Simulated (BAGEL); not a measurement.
**doublet GeBrCl+: levels of theory compared**

We compute a comparison of 3 runs (ROHF/6-31G*, ROHF/def2-SVPD, UHF/def2-SVPD) of doublet GeBrCl+. 

Program for the calculation: BAGEL 1.2.2.

## Step 1: The system as given

GeBrCl+ has 3 atoms, charge +1, and is taken as a doublet. SMILES of the parent species: `[Cl][Ge][Br]`. The coordinates come from a PBE0-D4/def2-TZVP relaxation. That shape belongs to the parent species and isn't relaxed for this state.

Bond lengths: Cl1–Ge2 2.181 Å, Ge2–Br3 2.342 Å. Angles: Cl1–Ge2–Br3 100.5°.

## Step 2: The energy at ROHF/6-31G(d) (density fitting with qzvpp-jkfit, spherical functions) (run 1)

hf.json reads:

```json
{ "bagel" : [

{
  "title" : "molecule",
  "basis" : "6-31gs.json",
  "df_basis" : "qzvpp-jkfit",
  "angstrom" : "true",
  "geometry" : [
    { "atom" : "Cl", "xyz" : [    0.416900,    1.650900,    0.399000 ] },
    { "atom" : "Ge", "xyz" : [   -0.850800,    0.093400,   -0.452200 ] },
    { "atom" : "Br", "xyz" : [    0.423000,   -1.809000,    0.040000 ] }
  ]
},
{
  "title" : "rohf",
  "charge" : 1,
  "nopen" : 1
},
{
  "title" : "print",
  "file" : "orbitals.molden",
  "orbitals" : "true"
}

]}
```

The basis set 6-31G* is read from a file made from the Basis Set Exchange's data (not shown).

Command:

```bash
BAGEL_NUM_THREADS=1 BAGEL hf.json > hf.out
```

What it wrote:

```text
* using 1 threads per process

  ===============================================================
  ===============================================================

  *** Geometry ***

  { "atom" : "Cl", "xyz" : [      0.787827,      3.119749,      0.754001 ] },
  { "atom" : "Ge", "xyz" : [     -1.607779,      0.176500,     -0.854534 ] },
  { "atom" : "Br", "xyz" : [      0.799354,     -3.418515,      0.075589 ] },

  Number of auxiliary basis functions:      660

  Since a DF basis is specified, we compute 2- and 3-index integrals:
    o Being stored without compression. Storage requirement is 0.036 GB

  Number of basis functions:       82
  Number of electrons      :       84

    * METHOD: MOLECULE                             0.54

  *** Open-shell HF ***

  === Nuclear Repulsion ===
   475.5870900457

      * DIIS with orbital gradients will be used.

  === ROHF iteration (6-31gs.json) ===
      0      -5106.28217961          0.01793699           0.43
      1      -5106.35449862          0.01363728           0.41
      2      -5106.37749214          0.00952134           0.40
      3      -5106.39176459          0.00095423           0.41
      4      -5106.39221660          0.00050789           0.40
      5      -5106.39253916          0.00023509           0.41
      6      -5106.39268350          0.00013428           0.41
      7      -5106.39276268          0.00007912           0.41
      8      -5106.39278587          0.00004087           0.42
      9      -5106.39281534          0.00002209           0.42
     10      -5106.39282828          0.00001357           0.41
     11      -5106.39283445          0.00000788           0.42
     12      -5106.39283531          0.00000312           0.41
     13      -5106.39283713          0.00000162           0.40
     14      -5106.39283725          0.00000099           0.41
     15      -5106.39283737          0.00000060           0.40
     16      -5106.39283739          0.00000041           0.42
     17      -5106.39283745          0.00000025           0.42
     18      -5106.39283747          0.00000013           0.41
     19      -5106.39283755          0.00000007           0.40
     20      -5106.39283757          0.00000004           0.41
     21      -5106.39283758          0.00000002           0.41
     22      -5106.39283759          0.00000001           0.42
    * SCF iteration converged.

    * S^2 (ROHF) is 0.7500

    * Permanent dipole moment:
           (    1.329832,    -0.494162,     0.670081) a.u.

    * METHOD: ROHF                                 9.91

    * METHOD: PRINT                                0.02

  ===============================================================
```

Run time: 11 s. Hardware: 1 thread of Arm Neoverse V1, shared host; peak memory 0.17 GiB.

## Step 3: The energy at ROHF/def2-SVPD (density fitting with qzvpp-jkfit) (run 2)

hf.json reads:

```json
{ "bagel" : [

{
  "title" : "molecule",
  "basis" : "def2-svpd.json",
  "df_basis" : "qzvpp-jkfit",
  "angstrom" : true,
  "geometry" : [
    { "atom" : "Cl", "xyz" : [       0.416900,       1.650900,       0.399000 ] },
    { "atom" : "Ge", "xyz" : [      -0.850800,       0.093400,      -0.452200 ] },
    { "atom" : "Br", "xyz" : [       0.423000,      -1.809000,       0.040000 ] }
  ]
},

{ "title" : "rohf", "charge" : 1, "nopen" : 1 },

{ "title" : "print", "file" : "orbitals.molden", "orbitals" : true }

]}
```

The basis set def2-SVPD is read from a file made from the Basis Set Exchange's data (not shown).

Command:

```bash
BAGEL_NUM_THREADS=1 BAGEL hf.json > hf.out
```

What it wrote:

```text
* using 1 threads per process

  ===============================================================
  ===============================================================

  *** Geometry ***

  { "atom" : "Cl", "xyz" : [      0.787827,      3.119749,      0.754001 ] },
  { "atom" : "Ge", "xyz" : [     -1.607779,      0.176500,     -0.854534 ] },
  { "atom" : "Br", "xyz" : [      0.799354,     -3.418515,      0.075589 ] },

  Number of auxiliary basis functions:      660

  Since a DF basis is specified, we compute 2- and 3-index integrals:
    o Being stored without compression. Storage requirement is 0.059 GB

  Number of basis functions:      106
  Number of electrons      :       84

    * METHOD: MOLECULE                             0.53

  *** Open-shell HF ***

  === Nuclear Repulsion ===
   475.5870900457

      * DIIS with orbital gradients will be used.

  === ROHF iteration (def2-svpd.json) ===
      0      -5106.12576519          0.02411460           0.55
      1      -5106.22514246          0.01890082           0.56
      2      -5106.26839823          0.01304573           0.56
      3      -5106.30168221          0.00102032           0.56
      4      -5106.30224179          0.00054950           0.55
      5      -5106.30257435          0.00026432           0.54
      6      -5106.30271461          0.00013908           0.58
      7      -5106.30280246          0.00007825           0.57
      8      -5106.30282924          0.00004251           0.55
      9      -5106.30285667          0.00001946           0.53
     10      -5106.30287041          0.00001189           0.55
     11      -5106.30287676          0.00000702           0.56
     12      -5106.30287725          0.00000297           0.54
     13      -5106.30287889          0.00000144           0.57
     14      -5106.30287890          0.00000083           0.56
     15      -5106.30287912          0.00000054           0.57
     16      -5106.30287910          0.00000031           0.55
     17      -5106.30287914          0.00000018           0.55
     18      -5106.30287919          0.00000010           0.55
     19      -5106.30287924          0.00000006           0.58
     20      -5106.30287926          0.00000004           0.57
     21      -5106.30287926          0.00000002           0.58
     22      -5106.30287927          0.00000001           0.55
    * SCF iteration converged.

    * S^2 (ROHF) is 0.7500

    * Permanent dipole moment:
           (    1.242574,    -0.508188,     0.621249) a.u.

    * METHOD: ROHF                                13.37

    * METHOD: PRINT                                0.03

  ===============================================================
```

Wall time 14 s (1 thread of Arm Neoverse V1, shared host); peak memory 0.22 GiB.

## Step 4: A single-point energy at UHF/def2-SVPD (density fitting with qzvpp-jkfit) (run 3)

input.json reads:

```json
{ "bagel": [

{
  "title": "molecule",
  "basis": "def2-svpd.json",
  "df_basis": "qzvpp-jkfit",
  "angstrom": true,
  "geometry": [
    { "atom": "Cl", "xyz": [    0.416900,    1.650900,    0.399000 ] },
    { "atom": "Ge", "xyz": [   -0.850800,    0.093400,   -0.452200 ] },
    { "atom": "Br", "xyz": [    0.423000,   -1.809000,    0.040000 ] }
  ]
},
{
  "title": "uhf",
  "charge": 1,
  "nopen": 1
},
{
  "title": "print",
  "file": "orbitals.molden",
  "orbitals": true
}

]}
```

The basis set def2-SVPD is read from a file made from the Basis Set Exchange's data (not shown).

Command:

```bash
BAGEL_NUM_THREADS=1 BAGEL input.json > input.out
```

What it wrote:

```text
* using 1 threads per process

  ===============================================================
  ===============================================================

  *** Geometry ***

  { "atom" : "Cl", "xyz" : [      0.787827,      3.119749,      0.754001 ] },
  { "atom" : "Ge", "xyz" : [     -1.607779,      0.176500,     -0.854534 ] },
  { "atom" : "Br", "xyz" : [      0.799354,     -3.418515,      0.075589 ] },

  Number of auxiliary basis functions:      660

  Since a DF basis is specified, we compute 2- and 3-index integrals:
    o Being stored without compression. Storage requirement is 0.059 GB

  Number of basis functions:      106
  Number of electrons      :       84

    * METHOD: MOLECULE                             0.53

  *** Open-shell HF ***

  === Nuclear Repulsion ===
   475.5870900457

      * DIIS with orbital gradients will be used.

  === UHF iteration (def2-svpd.json) ===
      0      -5106.12576519          0.02411460           0.59
      1      -5106.23357487          0.01853308           0.57
      2      -5106.27858356          0.01245579           0.54
      3      -5106.30818978          0.00098111           0.55
      4      -5106.30930030          0.00048534           0.53
      5      -5106.30970814          0.00018896           0.54
      6      -5106.30980620          0.00010501           0.57
      7      -5106.30984963          0.00008549           0.57
      8      -5106.30988565          0.00006511           0.58
      9      -5106.30992287          0.00003319           0.57
     10      -5106.30993178          0.00001729           0.55
     11      -5106.30993323          0.00001176           0.53
     12      -5106.30993408          0.00000765           0.55
     13      -5106.30993450          0.00000464           0.56
     14      -5106.30993465          0.00000278           0.57
     15      -5106.30993472          0.00000164           0.58
     16      -5106.30993474          0.00000126           0.59
     17      -5106.30993475          0.00000101           0.57
     18      -5106.30993476          0.00000061           0.53
     19      -5106.30993476          0.00000038           0.53
     20      -5106.30993476          0.00000025           0.55
     21      -5106.30993476          0.00000019           0.57
     22      -5106.30993476          0.00000014           0.57
     23      -5106.30993476          0.00000010           0.57
     24      -5106.30993476          0.00000007           0.56
     25      -5106.30993476          0.00000005           0.56
     26      -5106.30993476          0.00000004           0.53
     27      -5106.30993476          0.00000003           0.55
     28      -5106.30993476          0.00000002           0.56
     29      -5106.30993476          0.00000001           0.56
     30      -5106.30993476          0.00000001           0.57
    * SCF iteration converged.

    * S^2 (UHF) is 0.7974

    * Permanent dipole moment:
           (    1.150917,    -0.409030,     0.581881) a.u.

    * METHOD: UHF                                 17.87

    * METHOD: PRINT                                0.03

  ===============================================================
```

Wall time 19 s (1 thread of Arm Neoverse V1, shared host); peak memory 0.22 GiB.

## Step 5: All runs side by side

```
run                                                                level   energy (Eh)   ⟨S²⟩  wall time
  1  ROHF/6-31G* (density fitting with qzvpp-jkfit, spherical functions)  -5106.392838  0.750       11 s
  2                    ROHF/def2-SVPD (density fitting with qzvpp-jkfit)  -5106.302879  0.750       14 s
  3                     UHF/def2-SVPD (density fitting with qzvpp-jkfit)  -5106.309935  0.797       19 s
```

## Step 6: What came out

| quantity | value |
| --- | --- |
| run 3: total energy | -5106.30993 Eh |
| run 3: ⟨S²⟩ | 0.797 |

What this shows: Over the runs the total energy spans 2.448 eV. All runs together took 44 s, the longest 19 s.
